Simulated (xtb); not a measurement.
**C3H7AsSi (SMILES C#C[SiH2][AsH]C) at GFN0-xTB**

Aim: the vertical singlet–triplet gap of C3H7AsSi at GFN0-xTB, from 2 runs. 

The calculation is run with xtb 6.7.1.

14 further runs of the same task are left out: 14 set aside as unsound or not needed.

### 1 The structure to begin with

C3H7AsSi: 12 atoms, total charge 0, spin state singlet. SMILES: `C#C[SiH2][AsH]C`. Geometry: a GFN2-xTB relaxation, a rough one for these elements and not checked as a minimum. This is one conformer, not always the lowest.

Bond lengths: C1–C2 1.203 Å, C2–Si3 1.855 Å, Si3–As4 2.338 Å, As4–C5 1.977 Å, C1–H6 1.053 Å, Si3–H7 1.475 Å, Si3–H8 1.472 Å, As4–H9 1.508 Å, C5–H10 1.089 Å, C5–H11 1.090 Å, C5–H12 1.091 Å. Some angles: C1–C2–Si3 176.3°, C2–Si3–As4 112.0°, Si3–As4–C5 96.1°, C2–C1–H6 178.7°, C2–Si3–H7 106.0°, C2–Si3–H8 106.3°, As4–Si3–H7 110.8°, As4–Si3–H8 112.4°, Si3–As4–H9 92.4°, C5–As4–H9 95.0°.

### 2 Energy and forces at GFN0-xTB

File struc.xyz:

```xyz
12
start
C      0.873190     1.601720     1.976170
C      0.702350     0.481620     1.572130
Si     0.350640    -1.202710     0.880020
As    -1.301780    -1.144000    -0.773610
C     -0.412910     0.204340    -1.913170
H      1.034580     2.573060     2.348910
H      1.628560    -1.688400     0.325480
H     -0.031490    -2.046750     2.023440
H     -2.125080    -0.141930    -0.003710
H     -0.039250     1.048580    -1.335260
H     -1.105320     0.575850    -2.669070
H      0.426510    -0.261400    -2.431330
```

The run is started by

```bash
$ xtb struc.xyz --grad --gfn0 -P 1 > run.log 2> xtb.err
```

Log:

```text
* xtb version 6.7.1
[...]
[WARNING] Please study the warnings concerning your input carefully
-1- prog_main_parseArguments: The use of '--gfn0' is discouraged, please use '--gfn 0' next time
########################################################################
[...]
          :  # basis functions                  46          :
[...]
          :  # electrons                        28          :
[...]
 Zeroth order Hamiltonian       ...        0 min,  0.001 sec ( 10.695%)
[...]
         ::                     SUMMARY                     ::
         :::::::::::::::::::::::::::::::::::::::::::::::::::::
         :: total energy             -14.470380947588 Eh    ::
         :: gradient norm              0.022874351379 Eh/a0 ::
         :: HOMO-LUMO gap              3.551265322878 eV    ::
         ::.................................................::
         :: H0 energy                -14.653829421764 Eh    ::
         :: repulsion energy           0.242480884171 Eh    ::
         :: electrostat energy        -0.055458093397 Eh    ::
         :: -> Gsolv                   0.000000000000 Eh    ::
         ::    -> Gsasa                0.000000000000 Eh    ::
         ::    -> Gshift               0.000000000000 Eh    ::
         :: dispersion energy         -0.003574316598 Eh    ::
         :: short-range corr.          0.000000000000 Eh    ::
         :: add. restraining           0.000000000000 Eh    ::
         :: total charge               0.000000000000 e     ::
         :::::::::::::::::::::::::::::::::::::::::::::::::::::
[...]
        14        2.0000           -0.3958445             -10.7715 (HOMO)
        15                         -0.2653379              -7.2202 (LUMO)
[...]
     #   Z          covCN         q      C6AA      α(0)
     1   6 C        1.910    -0.180    36.907     9.800
     2   6 C        1.861    -0.254    39.438    10.132
     3  14 Si       3.636     0.490   138.119    21.755
     4  33 As       2.815    -0.079   239.303    28.112
     5   6 C        3.692    -0.401    32.930     8.306
     6   1 H        0.928     0.146     1.417     1.861
     7   1 H        0.915    -0.086     5.112     3.536
     8   1 H        0.916    -0.089     5.193     3.564
     9   1 H        0.971     0.049     2.320     2.380
    10   1 H        0.925     0.140     1.460     1.890
    11   1 H        0.925     0.135     1.496     1.913
    12   1 H        0.925     0.129     1.541     1.941
[...]
     #   Z sym  total        # sym  WBO       # sym  WBO       # sym  WBO
 ---------------------------------------------------------------------------
     1   6 C    3.965 --     2 C    2.869     6 H    0.961     3 Si   0.113
     2   6 C    3.810 --     1 C    2.869     3 Si   0.883
     3  14 Si   3.787 --     4 As   0.970     2 C    0.883     8 H    0.859
                             7 H    0.858     1 C    0.113
     4  33 As   3.127 --     5 C    1.054     3 Si   0.970     9 H    0.931
     5   6 C    3.974 --     4 As   1.054    10 H    0.960    11 H    0.960
                            12 H    0.959
     6   1 H    0.986 --     1 C    0.961
     7   1 H    0.915 --     3 Si   0.858
     8   1 H    0.916 --     3 Si   0.859
     9   1 H    0.978 --     4 As   0.931
    10   1 H    0.980 --     5 C    0.960
    11   1 H    0.984 --     5 C    0.960
[...]
          | TOTAL ENERGY              -14.470380947588 Eh   |
          | GRADIENT NORM               0.022874351379 Eh/α |
          | HOMO-LUMO GAP               3.551265322878 eV   |
           -------------------------------------------------
[...]
```

Standard error:

```text
normal termination of xtb
```

Wall time 0.091 s (1 thread of AMD EPYC, shared host).

### 3 The triplet

File xtb.inp:

```
$chrg 0
$spin 2
$end
```

File in.coord:

```
$coord angs
     0.8731900     1.6017200     1.9761700  C
     0.7023500     0.4816200     1.5721300  C
     0.3506400    -1.2027100     0.8800200  Si
    -1.3017800    -1.1440000    -0.7736100  As
    -0.4129100     0.2043400    -1.9131700  C
     1.0345800     2.5730600     2.3489100  H
     1.6285600    -1.6884000     0.3254800  H
    -0.0314900    -2.0467500     2.0234400  H
    -2.1250800    -0.1419300    -0.0037100  H
    -0.0392500     1.0485800    -1.3352600  H
    -1.1053200     0.5758500    -2.6690700  H
     0.4265100    -0.2614000    -2.4313300  H
$end
```

The run is started by

```bash
$ xtb in.coord -I xtb.inp --grad --gfn 0 > xtb.out 2> xtb.err
```

Log, shortened:

```text
* xtb version 6.7.1
[...]
          :  # basis functions                  46          :
[...]
          :  # electrons                        28          :
[...]
 Zeroth order Hamiltonian       ...        0 min,  0.001 sec ( 10.816%)
[...]
         ::                     SUMMARY                     ::
         :::::::::::::::::::::::::::::::::::::::::::::::::::::
         :: total energy             -14.340136137070 Eh    ::
         :: gradient norm              0.126812566981 Eh/a0 ::
         :: HOMO-LUMO gap              0.098880539936 eV    ::
         ::.................................................::
         :: H0 energy                -14.523584611247 Eh    ::
         :: repulsion energy           0.242480884171 Eh    ::
         :: electrostat energy        -0.055458093397 Eh    ::
         :: -> Gsolv                   0.000000000000 Eh    ::
         ::    -> Gsasa                0.000000000000 Eh    ::
         ::    -> Gshift               0.000000000000 Eh    ::
         :: dispersion energy         -0.003574316598 Eh    ::
         :: short-range corr.          0.000000000000 Eh    ::
         :: add. restraining           0.000000000000 Eh    ::
         :: total charge               0.000000000000 e     ::
         :::::::::::::::::::::::::::::::::::::::::::::::::::::
[...]
        15        0.8713           -0.2653379              -7.2202 (HOMO)
        16        0.1287           -0.2617041              -7.1213 (LUMO)
[...]
          | TOTAL ENERGY              -14.340136137070 Eh   |
          | GRADIENT NORM               0.126812566981 Eh/α |
          | HOMO-LUMO GAP               0.098880539936 eV   |
           -------------------------------------------------
[...]
```

Standard error:

```text
normal termination of xtb
```

Wall time 0.091 s (1 thread of AMD EPYC, shared host).

### 4 Summary of results

Level: GFN0-xTB.

| quantity | value |
| --- | --- |
| singlet: total energy | -14.47038 Eh |
| singlet: dipole moment | 1.21 D |
| singlet: HOMO energy | -10.77 eV |
| singlet: LUMO energy | -7.22 eV |
| singlet: HOMO–LUMO gap | 3.55 eV |
| singlet: dispersion energy | -9.38 kJ/mol |
| singlet: largest force on an atom | 0.511 eV/Å |
| singlet: mean polarisability (D4 model) | 95.2 bohr³ |
| triplet: total energy | -14.34014 Eh |
| triplet: dipole moment | 8.24 D |
| triplet: HOMO energy (partly filled) | -7.22 eV |
| triplet: LUMO energy | -7.12 eV |
| triplet: dispersion energy | -9.38 kJ/mol |
| triplet: largest force on an atom | 4.633 eV/Å |
| triplet: mean polarisability (D4 model) | 95.2 bohr³ |
| vertical energy of the triplet above the singlet | 3.544 eV |

In words: The method runs without spin polarisation, so open shells lack the exchange term that lowers high spin: such gaps come out too high and can have the wrong sign. The largest force (singlet) is 0.51 eV/Å: the shape isn't a stationary point for this species at this level. At this shape the triplet lies 3.54 eV (82 kcal/mol) above the singlet.
